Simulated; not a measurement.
# Ga6C: one candidate of a structure search, part 2 of 2

The task: take a trial cell of Ga6C to zero force and stress.

DFT PBE, scalar-relativistic, plane waves, PAW. The steps go on from the part before.

## Step 5: Final relaxation

The end of the coarse run is made exact in the group found at a tolerance of 0.06 Å and reduced to its primitive cell.

Input file input.yaml:

```yaml
crystal:
  lattice:
    - [6.0991949969, 0.0, 0.0]
    - [0.0, 6.0991949969, 0.0]
    - [0.0, 0.0, 6.0991949969]
  atoms:
    - { symbol: Ga, position: [0.5, 0.5, 0.1941143272] }
    - { symbol: Ga, position: [0.5, 0.5, 0.8058856728] }
    - { symbol: Ga, position: [0.1941143272, 0.5, 0.5] }
    - { symbol: Ga, position: [0.8058856728, 0.5, 0.5] }
    - { symbol: Ga, position: [0.5, 0.1941143272, 0.5] }
    - { symbol: Ga, position: [0.5, 0.8058856728, 0.5] }
    - { symbol: C, position: [0.0, 0.0, 0.0], spin: 2.26 }
basis:
  ecutwfc: 420
kpoints:
  mp_grid: { grid: [6, 6, 6] }
hamiltonian:
  xc: pbe
scf:
  occupations: { method: gaussian, width: 0.1 }
output:
  forces: true
  stress: true
  eigenvalues: true
  populations: true
magnetization:
  spin_polarized: true
relax:
  adjacent_minimum: "off"
  f_tol: 0.01
  max_steps: 80
  cell: { stress_tol: 0.05 }
```

On the command line:

```console
> dft run input.yaml --threads 1 --pin off --max-ram 2048MiB --backend cpu --events-out ev --progress --plain --runs-dir out
```

Log, shortened:

```text
Warning: RAYON_NUM_THREADS=1 ignored (pool sized by the plan → 1); use --threads N
[...]
Pseudopotentials: kind: paw
Pseudopotential: Ga, paw, valence charge 13, recommended cutoff 420 eV (normal), Ga.paw
Pseudopotential: C, paw, valence charge 4, recommended cutoff 420 eV (normal), C.paw
Functional definition: PBE
[...]
Crystal: 7 atoms, lattice volume = 226.891 Å³
Basis set: ecut = 420 eV, 4385 PW (Γ), exchange–correlation on 90×90×90 points (8 copies of the dense FFT grid, shifted against one another)
Bands: 51, of which v1, the nominal top of the filled ones, is band 41 counted from 1 (40 counted from 0)
Symmetry: 48 space group operations
Space group: Pm-3m (ITA 221), of the structure as read, at distance tolerance 6.1e-5 Å
Magnetic group: BNS 221.92 (UNI 1594), of the structure as read, at distance tolerance 6.1e-5 Å
k-points: 20 of 216
[...]
Starting moments: Σ|m| = 2.26 μB on 1 of 7 sites
[...]
  cell:  # Å, volume = 227.9990 Å³
    - [6.10910597427254, 3.209883240645393e-35, -1.1234591342258874e-34]
    - [1.6049416203226964e-34, 6.10910597427254, 8.024708101613482e-36]
    - [-6.419766481290786e-35, 8.024708101613482e-36, 6.10910597427254]
  atoms:
    - { symbol: Ga, position: [0.5, 0.5, 0.1943835668270758] }
    - { symbol: Ga, position: [0.5, 0.5, 0.805616433172924] }
    - { symbol: Ga, position: [0.1943835668270758, 0.5, 0.5] }
    - { symbol: Ga, position: [0.805616433172924, 0.5, 0.5] }
    - { symbol: Ga, position: [0.5, 0.1943835668270758, 0.5] }
    - { symbol: Ga, position: [0.5, 0.805616433172924, 0.5] }
    - { symbol: C, position: [-1.2697251417564658e-20, -5.078900567025912e-21, -6.34862570878242e-21] }
--- Löwdin populations: 7 sites ---
  site symbol       q [e]    m [muB]
     0     Ga     12.9359    -0.1588
     1     Ga     12.9359    -0.1588
     2     Ga     12.9359    -0.1588
     3     Ga     12.9359    -0.1588
     4     Ga     12.9359    -0.1588
     5     Ga     12.9359    -0.1588
     6      C      4.1543     2.1158
  spilling = 0.002811 (of n_electrons = 82.000000)
```

Run time: 2.2 min. Hardware: 1 thread of Arm Neoverse V2, shared host; peak memory 0.68 GiB.

Relaxation path:

| step | energy from step 1 (eV/cell) | largest force component (eV/Å) | pressure (GPa) | volume (Å³) |
| --- | --- | --- | --- | --- |
| 1 | 0.0000 | 0.0437 | 0.11 | 226.89 |
| 2 | -0.0003 | 0.0098 | 0.06 | 227.43 |
| 3 | -0.0003 | 0.0030 | -0.01 | 228.00 |
| 4 | -0.0006 | 0.0030 | 0.00 | 228.00 |

Step 1 is the start. Step 4 repeats the geometry before it on a plane-wave basis chosen anew for that cell, so its energy need not be comparable with the rows above.

|  | before | after | change |
| --- | --- | --- | --- |
| a (Å) | 6.099 | 6.109 | +0.2 % |
| b (Å) | 6.099 | 6.109 | +0.2 % |
| c (Å) | 6.099 | 6.109 | +0.2 % |
| volume (Å³/atom) | 32.41 | 32.57 | +0.5 % |
| shortest distance (Å) | 2.368 | 2.375 | +0.3 % |
| space group (0.01 Å) | Pm-3m | Pm-3m | same |

The run keeps the 48 symmetry operations of the start, so it could not have lowered the symmetry.

By site:

| atom | moment in the atom's sphere (μB) | Löwdin electrons |
| --- | --- | --- |
| Ga1 | -0.04 | 12.94 |
| Ga2 | -0.04 | 12.94 |
| Ga3 | -0.04 | 12.94 |
| Ga4 | -0.04 | 12.94 |
| Ga5 | -0.04 | 12.94 |
| Ga6 | -0.04 | 12.94 |
| C7 | 2.05 | 4.15 |

The Löwdin counts miss 0.23 of the 82 electrons, which the atomic orbitals do not span, so they are no charges.

## Step 6: Summary of results

What follows sums up all 2 parts. Changes of volume or cell count from the first structure of part 1.

| quantity | value |
| --- | --- |
| symmetry at the end (tolerance 0.05 Å) | space group Pm-3m (No. 221) |
| conventional cell | a = 6.109 Å, b = 6.109 Å, c = 6.109 Å, α = 90.00°, β = 90.00°, γ = 90.00° |
| volume | 32.57 Å³/atom |
| energy over the elements | +1.36 eV/atom |
| gap on the mesh | none (metal) |
| total moment | 1.14 μB/cell |

**Reading.** The space group Pm-3m (No. 221) is kept, and the volume per atom grows by 80.9 % from the first guess. The formation energy is positive, so the separate elements lie lower. No finished test with a distortion of lower symmetry is shown, so the end may be a saddle point. Other magnetic orders were not searched.
